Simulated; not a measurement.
# NiWO4: the cost of one run

Computed with an electronic-structure code (DFT PBE, scalar-relativistic, plane waves, PAW, unless a step's input says otherwise).

**1. The starting structure**

It takes space group P2/c (No. 13, monoclinic). The conventional cell has a = 4.613 Å, b = 5.713 Å, c = 4.951 Å, α = 90.00°, β = 90.04°, γ = 90.00°. Ni (site symmetry 2) has 6 O at 2.04 to 2.08 Å as nearest neighbours. Around W (site symmetry 2) lie 6 O at 1.82 to 2.13 Å. O (site symmetry 1) has 2 W at 1.92 to 2.13 Å and 1 Ni at 2.07 Å as nearest neighbours. O (site symmetry 1) is surrounded by 1 W at 1.82 Å and 2 Ni at 2.04 to 2.08 Å.

Structure file:

```
Ni W O
1.0
     4.61316    0.00000   -0.00047
     0.00000    5.71339    0.00000
    -0.00308    0.00000    4.95070
Ni W O
2 2 8
Cartesian
  2.3058 3.7389 1.2374
  2.3043 1.9745 3.7128
  -0.0008 1.0189 1.2377
  -0.0023 4.6945 3.7130
  1.0132 0.6274 4.6078
  3.5953 0.6274 2.8178
  3.5969 5.0860 0.3424
  1.0147 5.0860 2.1325
  1.1969 2.1544 2.0041
  3.4148 2.1544 0.4708
  3.4132 3.5590 2.9461
  1.1953 3.5590 4.4795
```

An earlier run at PBE left this cell at 10.874 Å³/atom and 0.01 GPa (6×4×6 mesh).

**2. Antiferromagnetic, in the cell as typed**

Contents of input.yaml:

```yaml
crystal:
  lattice:
    - [4.6131582618, 0.0, -0.000467156]
    - [0.0, 5.7133938108, 0.0]
    - [-0.0030753916, 0.0, 4.9507033498]
  atoms:
    - { symbol: Ni, position: [0.5, 0.6544091916, 0.25], spin: 2.0 }
    - { symbol: Ni, position: [0.5, 0.3455908084, 0.75], spin: -2.0 }
    - { symbol: W, position: [0.0, 0.178327935, 0.25] }
    - { symbol: W, position: [0.0, 0.821672065, 0.75] }
    - { symbol: O, position: [0.2202544798, 0.109818589, 0.9307598102] }
    - { symbol: O, position: [0.7797455202, 0.109818589, 0.5692401898] }
    - { symbol: O, position: [0.7797455202, 0.890181411, 0.0692401898] }
    - { symbol: O, position: [0.2202544798, 0.890181411, 0.4307598102] }
    - { symbol: O, position: [0.2597134566, 0.3770724885, 0.4048365607] }
    - { symbol: O, position: [0.7402865434, 0.3770724885, 0.0951634393] }
    - { symbol: O, position: [0.7402865434, 0.6229275115, 0.5951634393] }
    - { symbol: O, position: [0.2597134566, 0.6229275115, 0.9048365607] }
basis:
  ecutwfc: 420
  ecutrho_ratio: 4
kpoints:
  mp_grid: { grid: [6, 4, 6] }
hamiltonian:
  xc: pbe
scf:
  occupations: { method: gaussian, width: 0.05 }
  lower_state_search: "off"
output:
  forces: true
  stress: true
  eigenvalues: true
  populations: true
magnetization:
  spin_polarized: true
```

Command:

```
$ dft run input.yaml --threads 4 --pin off --max-ram 10240MiB --backend cpu --events-out ev --progress --plain --runs-dir out
```

**Question.** How long does this run take on 4 threads of Arm Neoverse V1, shared host, and how much memory does it need?

About 67 s, with a peak of 1 GiB.
